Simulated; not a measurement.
A first try at energies of removing a hydrogen of CH3AlFOSb, SMILES [F][Sb]1[O][CH2][AlH]1, using the DFT code, driven from Python.

Contents of `ch3alfosb.xyz`:
```text
8

F    -1.52920   -1.86080   -0.98630
Sb    0.31210   -1.90610   -0.37060
O     0.72610   -0.14830   -1.31620
C     0.63200    0.83840   -0.30960
Al   -0.10070   -0.09050    1.34040
H    -0.19230    1.58330   -0.65520
H     1.54470    1.34350   -0.08890
H    -1.30050    0.18350    2.33050
```

`bde_ch3alfosb.py`
```python
"""X-H bond energies of CH3AlFOSb without relaxation."""

import dft as az


def total_energy(molecule, charge=0, unpaired=0):
    calc = (
        molecule.calculation()
        .basis(gaussian="def2-SVP")
        .correlation("mp2")
        .hubbard("F", "p", u_eff=4.0)
    )
    if charge:
        calc = calc.charge(charge)
    if unpaired:
        calc = calc.spin("collinear", total=unpaired)
    report = calc.run(threads=1, pin="off").report
    if report["published_state_doubts"]:
        print("  doubts:", report["published_state_doubts"])
    return report["free_energy_ev"]

def without(molecule, index):
    rest = az.Crystal.molecule()
    for i, site in enumerate(molecule.cartesian_sites):
        if i != index:
            rest = rest.atom(site.symbol, site.position_ang)
    return rest

ch3alfosb = az.Crystal.molecule_from_extxyz("ch3alfosb.xyz")

whole = total_energy(ch3alfosb, 0)
hydrogen = total_energy(az.Crystal.molecule().atom("H", (0, 0, 0)), 0, 1)
print(f"E(molecule) = {whole:.5f} eV, E(H) = {hydrogen:.5f} eV")
for index in [6, 7]:
    radical = total_energy(without(ch3alfosb, index), 0, 1)
    print(f"H{index}: homolysis {23.060548 * (radical + hydrogen - whole):.1f} kcal/mol")
    anion = total_energy(without(ch3alfosb, index), -1)
    print(f"H{index}: loss of a proton {23.060548 * (anion - whole):.1f} kcal/mol")
```

Output of `python bde_ch3alfosb.py`:
```text
Traceback (most recent call last):
  File "bde_ch3alfosb.py", line 31, in <module>
    whole = total_energy(ch3alfosb, 0)
  File "bde_ch3alfosb.py", line 17, in total_energy
    report = calc.run(threads=1, pin="off").report
             ~~~~~~~~^^^^^^^^^^^^^^^^^^^^^^
  ...
dft.RefusalError: invalid value for `basis.gaussian`: such a run doesn't read hamiltonian.hubbard; remove what it names
```
(Library frames cut from the traceback.)

Why does it end like this?

The fault: a Hubbard U isn't read in a Gaussian basis. The correction:

```diff
--- before
+++ after
@@ -10,3 +10,2 @@
         .correlation("mp2")
-        .hubbard("F", "p", u_eff=4.0)
     )
```

After the fix:

`python bde_ch3alfosb.py` gives:
```text
E(molecule) = -18924.69037 eV, E(H) = -13.58606 eV
H6: homolysis 96.1 kcal/mol
H6: loss of a proton 390.4 kcal/mol
H7: homolysis 71.7 kcal/mol
H7: loss of a proton 356.3 kcal/mol
```

Reading the output:
- Total energies depend on the basis set; only differences at equal settings carry meaning.
- The geometry is a force-field or estimated start, not a minimum of this method, and the basis set is short of its limit. All parts are taken at fixed geometry, without zero-point energy.
- def2 sets replace the cores of elements past krypton by effective core potentials.
- The spin-orbit lowering of heavy atoms is left out.
- Anions want diffuse functions, which this basis lacks.
- Timing: 40 s on 1 thread of Arm Neoverse N1 (shared host), peak memory 0.32 GiB.
